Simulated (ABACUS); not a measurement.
HPbNO4:

```
CELL_PARAMETERS angstrom
4.12042 0.00000 0.00000
-0.00263 6.42744 0.00000
-0.00358 -3.15584 7.72297
ATOMIC_POSITIONS crystal
Pb 0.39455 0.98412 0.29275
Pb 0.89489 0.01599 0.70734
O 0.90829 0.12765 0.45631
O 0.53792 0.41427 0.80503
O 0.53483 0.78119 0.89398
O 0.83718 0.58441 0.67328
O 0.40817 0.87244 0.54376
O 0.03774 0.58556 0.19480
O 0.03429 0.21866 0.10603
O 0.33716 0.41569 0.32670
N 0.63409 0.59280 0.79270
N 0.13386 0.40713 0.20725
H 0.90366 0.29328 0.51149
H 0.40337 0.70681 0.48858
```

The cell was built by a generator and needn't be a form met in nature.

* Program: ABACUS 3.10.1
* Task: relaxation of cell and atoms
* Functional: LDA-PW92
* Potentials or basis: PseudoDojo NC SR 0.4.1 LDA standard
* Cutoff: 1143 eV
* Density cutoff: 4572 eV
* Basis: plane waves
* k mesh: 5 × 3 × 3
* Occupations: fermi-dirac, width 0.05 eV
* Spin: no spin polarisation

At the start: pressure -5.6 GPa; volume 14.61 Å³/atom.

Task: How do energy, volume and symmetry change on relaxing?

Result: Over 51 steps the energy falls by 36.0 meV/atom and the volume is 12.25 Å³/atom (-16.1 %); space group P2_1 (No. 4, to 0.05 Å).

Step by step:
| step | energy change (eV) | largest force (eV/Å) | pressure (GPa) | volume (Å³) |
| --- | --- | --- | --- | --- |
| 1 | 0.0000 | 0.7762 | -5.61 | 204.53 |
| 3 | -0.0533 | 0.2605 | -3.77 | 203.84 |
| 5 | -0.1231 | 0.6479 | -1.92 | 200.61 |
| 7 | -0.1784 | 0.6518 | -1.98 | 197.19 |
| 9 | -0.2603 | 0.8002 | -2.03 | 191.55 |
| 11 | -0.3045 | 0.1974 | -1.04 | 188.91 |
| 13 | -0.3171 | 0.2855 | -0.58 | 188.42 |
| 15 | -0.3512 | 0.5199 | -0.32 | 185.20 |
| 17 | -0.3904 | 0.2830 | -0.63 | 180.26 |
| 19 | -0.4083 | 0.2698 | -0.61 | 178.91 |
| 21 | -0.4334 | 0.3738 | -0.06 | 176.89 |
| 23 | -0.4591 | 0.1715 | 0.29 | 173.91 |
| 25 | -0.4662 | 0.1610 | 0.05 | 173.51 |
| 27 | -0.4752 | 0.2193 | -0.11 | 172.94 |
| 29 | -0.4800 | 0.1149 | 0.10 | 172.60 |
| 31 | -0.4828 | 0.1224 | 0.26 | 172.52 |
| 33 | -0.4878 | 0.1272 | 0.19 | 172.30 |
| 35 | -0.4900 | 0.0908 | -0.06 | 172.21 |
| 37 | -0.4921 | 0.1223 | -0.20 | 172.17 |
| 39 | -0.4958 | 0.1106 | -0.15 | 172.10 |
| 41 | -0.4974 | 0.0484 | 0.01 | 172.07 |
| 43 | -0.4989 | 0.1098 | 0.05 | 171.96 |
| 45 | -0.5006 | 0.0688 | -0.02 | 171.80 |
| 47 | -0.5016 | 0.0566 | -0.07 | 171.75 |
| 49 | -0.5029 | 0.0700 | -0.03 | 171.64 |
| 51 | -0.5036 | 0.0310 | 0.01 | 171.52 |

Final structure:
```
Pb O N H
1.0
     3.79305    0.00046    0.00036
    -0.00171    6.17600    0.01160
    -0.00296   -3.01839    7.31619
Pb O N H
2 8 2 2
Direct
  0.43993 0.98194 0.28386
  0.94023 0.01809 0.71615
  0.94493 0.14062 0.46574
  0.50278 0.40129 0.79797
  0.47781 0.77895 0.88431
  0.84638 0.58169 0.67410
  0.44494 0.85940 0.53429
  0.00235 0.59868 0.20201
  0.97720 0.22101 0.11568
  0.34613 0.41833 0.32589
  0.60513 0.58676 0.78746
  0.10470 0.41322 0.21253
  0.93381 0.31450 0.52945
  0.43369 0.68553 0.47057
```

Caveat: the volume moved by over 15 %; there are fewer bands than atomic start orbitals, so a level may be missed at k points of high symmetry.

Run time: the LDA-PW92 cell relaxation behind this (14 atoms in its input) took 54 min (wall time) on 8 MPI ranks of Intel Xeon 6975P-C (Granite Rapids). The host was shared with other jobs.
